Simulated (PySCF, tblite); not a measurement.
**C6H6BrP: geometry, infrared bands and NMR shifts**

Aim: predict the infrared bands and NMR shifts of C6H6BrP (`Cc1pcccc1Br`).

Programs: tblite 0.8.0 and PySCF 2.14.0, with density-fitted response routines of our own. Each step states its level of theory. These are calculated values for one molecule in the gas phase, unless marked as measured. Atoms count from 0, in the outputs and in this text.

## 1. The starting structure

14 atoms, charge 0, multiplicity 1; geometry from: force field or distance geometry start.

Bonds of the start (Å): C0–C1 1.49, C1–P2 1.88, P2–C3 1.83, C3–C4 1.38, C4–C5 1.41, C5–C6 1.40, C6–Br7 1.92, C6–C1 1.41, C0–H8 1.10, C0–H9 1.10, C0–H10 1.10, C3–H11 1.09, C4–H12 1.09, C5–H13 1.09.

## 2. Optimising the geometry with GFN2-xTB

The job: settings as JSON, then the geometry in Å.

```
{"job": {"kind": "relax", "xc": "GFN2-xTB", "basis": "xTB"}, "charge": 0, "multiplicity": 1}
C     -2.247800    -0.756100     0.038100
C     -0.797900    -0.409200     0.001100
P      0.395200    -1.867500    -0.028200
C      1.990400    -0.978900    -0.065100
C      2.117100     0.394600    -0.036100
C      1.037400     1.296300    -0.012400
C     -0.314500     0.915600     0.011800
Br    -1.556700     2.374900     0.063700
H     -2.717100    -0.361300     0.948900
H     -2.436900    -1.835300     0.034900
H     -2.764200    -0.339400    -0.841000
H      2.880400    -1.608500    -0.081400
H      3.121600     0.814700    -0.050800
H      1.292300     2.359600    -0.005700
```

Launch:

```console
OMP_NUM_THREADS=1 python probes_run.py task.json out
```

This one command runs all jobs of the session in turn.

Output:

```text
step      E/eV     max force
  0    -611.26418    3.249
  1    -611.50432    1.702
  2    -611.59456    0.685
  3    -611.61643    0.440
  4    -611.64145    0.415
  5    -611.65001    0.414
  6    -611.66330    0.255
  7    -611.66871    0.239
  8    -611.67370    0.182
  9    -611.67593    0.165
 10    -611.67722    0.080
 11    -611.67792    0.093
 12    -611.67846    0.084
 13    -611.67880    0.042
 14    -611.67894    0.024
 15    -611.67900    0.021
 16    -611.67904    0.016
 17    -611.67907    0.016
 18    -611.67909    0.011
 19    -611.67910    0.006
```

Relaxation path:

```csv
step,energy from step 0 (eV),largest force (eV/Å)
0,0.0000,3.2492
1,-0.2401,1.7016
2,-0.3304,0.6845
3,-0.3523,0.4404
4,-0.3773,0.4148
5,-0.3858,0.4137
6,-0.3991,0.2551
7,-0.4045,0.2388
8,-0.4095,0.1818
9,-0.4117,0.1654
10,-0.4130,0.0803
11,-0.4137,0.0933
12,-0.4143,0.0839
13,-0.4146,0.0417
14,-0.4148,0.0237
15,-0.4148,0.0206
16,-0.4149,0.0159
17,-0.4149,0.0159
18,-0.4149,0.0110
19,-0.4149,0.0065
```

Close pairs (by a distance rule), those that changed most:

```csv
bond,before (Å),after (Å),change (Å)
C1–P2,1.884,1.750,-0.134
P2–C3,1.826,1.731,-0.096
C1–C6,1.410,1.381,-0.030
C4–C5,1.407,1.384,-0.023
C5–C6,1.405,1.386,-0.019
C5–H13,1.093,1.080,-0.014
C6–Br7,1.917,1.930,+0.012
C0–H10,1.101,1.091,-0.011
```

The next job starts from the end point, and lists it.

## 3. Vibrational analysis with GFN2-xTB

The job: settings as JSON, then the geometry in Å.

```
{"job": {"kind": "ir", "xc": "GFN2-xTB", "basis": "xTB"}, "charge": 0, "multiplicity": 1}
C     -2.194359    -0.744201     0.037621
C     -0.731568    -0.422558     0.007420
P      0.370651    -1.781669    -0.033977
C      1.901943    -0.975510    -0.054505
C      2.086184     0.390911    -0.041248
C      1.037466     1.292959    -0.009827
C     -0.286923     0.884645     0.013430
Br    -1.599529     2.298232     0.059363
H     -2.659383    -0.329891     0.932969
H     -2.347217    -1.821961     0.029702
H     -2.700749    -0.311011    -0.825757
H      2.775643    -1.614731    -0.079518
H      3.094291     0.783451    -0.055642
H      1.252872     2.350861    -0.002196
```

Output:

```text
mode    cm-1     km/mol
  1     102.8      1.95
  2     166.3      0.57
  3     186.9      0.07
  4     203.8      0.54
  5     258.9      0.51
  6     319.2      0.03
  7     344.5      0.01
  8     407.5      0.97
  9     431.0      0.18
 10     552.2      2.70
 11     588.4      0.92
 12     715.5      3.58
 13     754.1     18.35
 14     828.7      4.99
 15     858.5      0.74
 16     863.4      1.08
 17     919.0      0.01
 18     989.8     38.73
 19    1016.2      2.66
 20    1111.0      0.17
 21    1163.7      8.65
 22    1189.5      5.70
 23    1222.4      3.42
 24    1333.2      5.24
 25    1386.1     20.69
 26    1402.3     12.35
 27    1467.8     11.61
 28    1469.9     10.46
 29    1491.0     53.75
 30    1546.0     28.71
 31    2989.5      9.51
 32    3003.7     21.57
 33    3024.9      8.05
 34    3045.2      6.67
 35    3060.1     34.24
 36    3094.9     11.59
```

Which atoms move in the most intense modes:

```csv
cm⁻¹,km/mol,atoms
754,18.4,"H11 43 %, H12 22 %, H13 19 %"
990,38.7,"H9 36 %, C6 19 %, C0 15 %"
1386,20.7,"C1 24 %, C4 23 %, C6 21 %, H13 15 %"
1402,12.3,"H8 30 %, H10 30 %, H9 22 %, C0 17 %"
1491,53.8,"C5 47 %, C4 18 %"
1546,28.7,"C4 30 %, C6 28 %, C3 15 %, C1 14 %"
3004,21.6,"H10 48 %, H8 47 %"
3060,34.2,"H12 77 %, H11 13 %"
```

## 4. Nuclear shieldings: PBE0/pcSseg-1

The job, as its differences from that of step 3:

```diff
@@ -1,2 +1,2 @@
-{"job": {"kind": "ir", "xc": "GFN2-xTB", "basis": "xTB"}, "charge": 0, "multiplicity": 1}
+{"job": {"kind": "nmr", "xc": "PBE0", "basis": "pcSseg-1"}, "charge": 0, "multiplicity": 1}
 C     -2.194359    -0.744201     0.037621
```

Level: GIAO PBE0/pcSseg-1 NMR shielding, non-relativistic, gas phase.

Output:

```text
coarse grid: 59656 points
cycle   1  E = -3146.6845799485  dE =  4.217e-02  |g| = 7.590e-01  |ddm| = 4.076e+00
cycle   2  E = -3146.6688646668  dE =  1.572e-02  |g| = 5.531e-01  |ddm| = 7.290e-01
cycle   3  E = -3146.7091624153  dE = -4.030e-02  |g| = 2.358e-01  |ddm| = 6.629e-01
cycle   4  E = -3146.7231953810  dE = -1.403e-02  |g| = 7.866e-02  |ddm| = 3.089e-01
cycle   5  E = -3146.7246801119  dE = -1.485e-03  |g| = 2.332e-02  |ddm| = 1.072e-01
cycle   6  E = -3146.7248266709  dE = -1.466e-04  |g| = 4.555e-03  |ddm| = 3.048e-02
cycle   7  E = -3146.7248314249  dE = -4.754e-06  |g| = 1.240e-03  |ddm| = 6.856e-03
final grid: 124480 points
cycle   8  E = -3146.7248561717  dE =  4.884e-07  |g| = 1.827e-03  |ddm| = 4.255e-03
cycle   9  E = -3146.7248543620  dE =  1.810e-06  |g| = 3.069e-03  |ddm| = 6.398e-03
cycle  10  E = -3146.7248571018  dE = -2.740e-06  |g| = 3.797e-04  |ddm| = 4.101e-03
cycle  11  E = -3146.7248571399  dE = -3.804e-08  |g| = 4.100e-05  |ddm| = 4.014e-04
cycle  12  E = -3146.7248571402  dE = -3.765e-10  |g| = 1.968e-05  |ddm| = 6.497e-05
converged SCF energy = -3146.7248571402

GIAO shielding tensors (ppm)
atom      isotropic    diamagn.    paramagn.     s11        s22        s33       span
  0 C      156.239     244.084     -87.846    140.761    152.080    175.876     35.115
  1 C        8.360     263.271    -254.911   -145.194      0.179    170.096    315.289
  2 P       77.202     968.252    -891.050   -161.654    -50.275    443.534    605.188
  3 C       22.047     264.267    -242.219   -142.905     31.236    177.811    320.716
  4 C       48.842     253.433    -204.591    -60.372     35.938    170.960    231.332
  5 C       46.479     252.017    -205.538    -48.930     39.944    148.422    197.352
  6 C       34.296     252.923    -218.627    -55.701     58.074    100.515    156.216
  7 Br    1957.805    3122.513   -1164.708   1492.958   1605.996   2774.460   1281.502
  8 H       28.751      28.229       0.522     23.235     29.337     33.681     10.446
  9 H       28.754      28.390       0.364     23.218     28.498     34.545     11.327
 10 H       28.746      28.220       0.526     23.233     29.323     33.682     10.449
 11 H       22.739      30.026      -7.287     20.302     21.007     26.907      6.606
 12 H       23.778      29.416      -5.638     19.552     24.848     26.932      7.380
 13 H       23.693      30.833      -7.140     17.888     22.697     30.495     12.607
```

Run time: 42 s. Hardware: 1 thread of Arm Neoverse V1, shared host; peak memory 1 GiB.

The references, computed at this level on geometries of the same kind, shield at (ppm): ¹H TMS 31.72, ¹³C TMS 186.9, ³¹P H3PO4 318.4, ⁷⁹Br HBr 2622. Their shielding less the atom's gives the shift. The references are single molecules in the gas phase, so shifts against H2O, NH3, PH3, H3PO4 or CFCl3 are not on the usual liquid scales and can be off by tens of ppm. Atoms listed in one row are averaged.

```csv
atoms,environment,σ (ppm),δ (ppm),δ scaled to CDCl3
C1,substituted aromatic carbon,8.4,178.6,172.4
C3,aromatic CH,22.0,164.9,159.0
C6,aromatic carbon bearing bromine,34.3,152.6,132.2
C5,aromatic CH,46.5,140.4,135.2
C4,aromatic CH,48.8,138.1,132.9
C0,methyl carbon on an aromatic ring,156.2,30.7,28.0
H11,hydrogen on an aromatic CH,22.74,8.98,8.57
H13,hydrogen on an aromatic CH,23.69,8.02,7.67
H12,hydrogen on an aromatic CH,23.78,7.94,7.59
"H8, H9, H10",hydrogen on a methyl carbon on an aromatic ring,28.75,2.97,2.90
P2,"phosphorus bonded to 2 C, in a 6-membered ring",77.2,241.2,–
Br7,bromine bonded to C,1958,664,–
```

The scaled column applies a straight-line fit of computed shieldings to shifts measured in CDCl3, with any fitted terms for Cl, Br or S neighbours (root-mean-square error 0.16 ppm for H, 1.9 ppm for C).

Charges from the same density, by scheme (e):

```csv
atoms,Mulliken,IAO,Hirshfeld,ESP fit
C0,-0.13,-0.42,-0.13,-0.51
C1,-0.54,-0.20,-0.05,0.57
P2,0.52,0.37,0.10,-0.28
C3,-0.40,-0.38,-0.11,0.12
C4,-0.03,-0.13,-0.04,-0.55
C5,0.01,-0.15,-0.05,0.35
C6,-0.08,-0.04,0.00,-0.52
Br7,-0.12,-0.02,0.00,-0.02
```

Mayer bond orders: C0–C1 1.08, C1–P2 1.28, P2–C3 1.32, C3–C4 1.45, C4–C5 1.45, C5–C6 1.35, C6–Br7 1.09, C6–C1 1.36.

Ring of atoms C1, P2, C3, C4, C5, C6: NICS(0) -7.8, NICS(1) -10.3, NICS(1)zz -24.9 ppm (means of both faces).

Orbitals, density, ELF and potential are computed afterwards from the orbital file.

Frontier orbitals at PBE0/pcSseg-1, with the share of their density that lies nearest to each atom:

```csv
orbital,energy (eV),lies on
HOMO,-7.25,P2 30 %; C5 21 %; C3 15 %
LUMO,-1.74,"P2 39 %; C5 18 %; C1, C3 about 11 % each"
```

ELF in a plane through or near 12 of the atoms.

Ten even steps from ' ' (0.00) to '@' (1.00):
```
                                                        
                            ..::::..                    
                          --++**++--..                  
                  ....    ++%%%%%%##++--..              
                ##@@@@==  ==%%==----++##++--            
              ..@@@@@@@@  ..**::==**==%%**==            
                ++@@@@@@--::++**::--%%%%++::            
        --**==....++::++##**::##++==--..                
      ::@@@@@@%%==##==::%%--##==--      ..              
      ==@@@@@@@@::..##==--==%%%%++++==****==..          
      ..##@@%%##==++**..  ::++++--@@..++++==..          
              ..**==--**==++@@##****++##%%**::          
            --**##==--@@++..::##--..%%@@@@@@**          
          **@@@@@@%%**##..++**==--  ##@@@@@@%%          
          ##@@@@@@##..--++--**@@%%    ++%%##::          
          ..%%@@%%::  ::%%@@@@@@%%::                    
                      ..**@@@@%%##::                    
                        ..--==::                        
                                                        
                                                        
```
The map spans 11.5 Å across and 10.2 Å up, centred on the molecule. Atoms in the plane (x, y in Å): C0 (2.3, -0.4), C1 (0.8, -0.3), P2 (-0.1, -1.8), C3 (-1.7, -1.2), C4 (-2.1, 0.1), C5 (-1.2, 1.1), C6 (0.2, 0.9), Br7 (1.3, 2.5), H9 (2.6, -1.5), H11 (-2.5, -2.0), H12 (-3.2, 0.3), H13 (-1.6, 2.1).

On the surface of density 0.002 e/bohr³ the electrostatic potential runs from -0.55 V near P2 to 1.06 V near H12.

## 5. Outcome

| quantity | value |
| --- | --- |
| strongest single infrared mode (GFN2-xTB) | 1491 cm⁻¹, 54 km/mol |
| zero-point energy (GFN2-xTB) | 62.2 kcal/mol |
| ¹³C shifts against TMS (PBE0/pcSseg-1) | 178.6, 164.9, 152.6, 140.4, 138.1, 30.7 ppm |
| ¹H shifts against TMS (PBE0/pcSseg-1, means over atoms taken as alike) | 8.98, 8.02, 7.94, 2.97 ppm |
| ³¹P shifts against H3PO4 (PBE0/pcSseg-1) | 241.2 ppm |
| ⁷⁹Br shifts against HBr (PBE0/pcSseg-1) | 664 ppm |
| surface potential, least and greatest | -0.55 V and 1.06 V |

In words: The optimisation took 19 steps and gained 0.415 eV; among the close pairs (by a distance rule), C1–P2 changed most, from 1.884 to 1.750 Å. All 36 modes are real, so the xTB geometry is a minimum. The strongest single mode, at 1491 cm⁻¹, is spread over many atoms; the largest shares are those of C5, C4. Unscaled tight-binding wavenumbers are off by several per cent, some by more. Its intensities can rank the bands wrongly. C6 stands next to heavy halogen, whose spin-orbit shielding this run leaves out, so the computed shift lies too far downfield, most of all for carbon beside Br or I. At PBE0/pcSseg-1: The largest span, 1282 ppm, is at Br7, where the paramagnetic term is -1165 ppm. NICS(1)zz of -25 ppm above the planar ring from C1 marks a diatropic (aromatic) ring current. By nearest atom (PBE0/pcSseg-1), the HOMO sits on P2 30 %; C5 21 % and the LUMO on P2 39 %; C5 18 %. Spin-orbit coupling is left out, which matters for shieldings and couplings at and beside the heavy atoms.
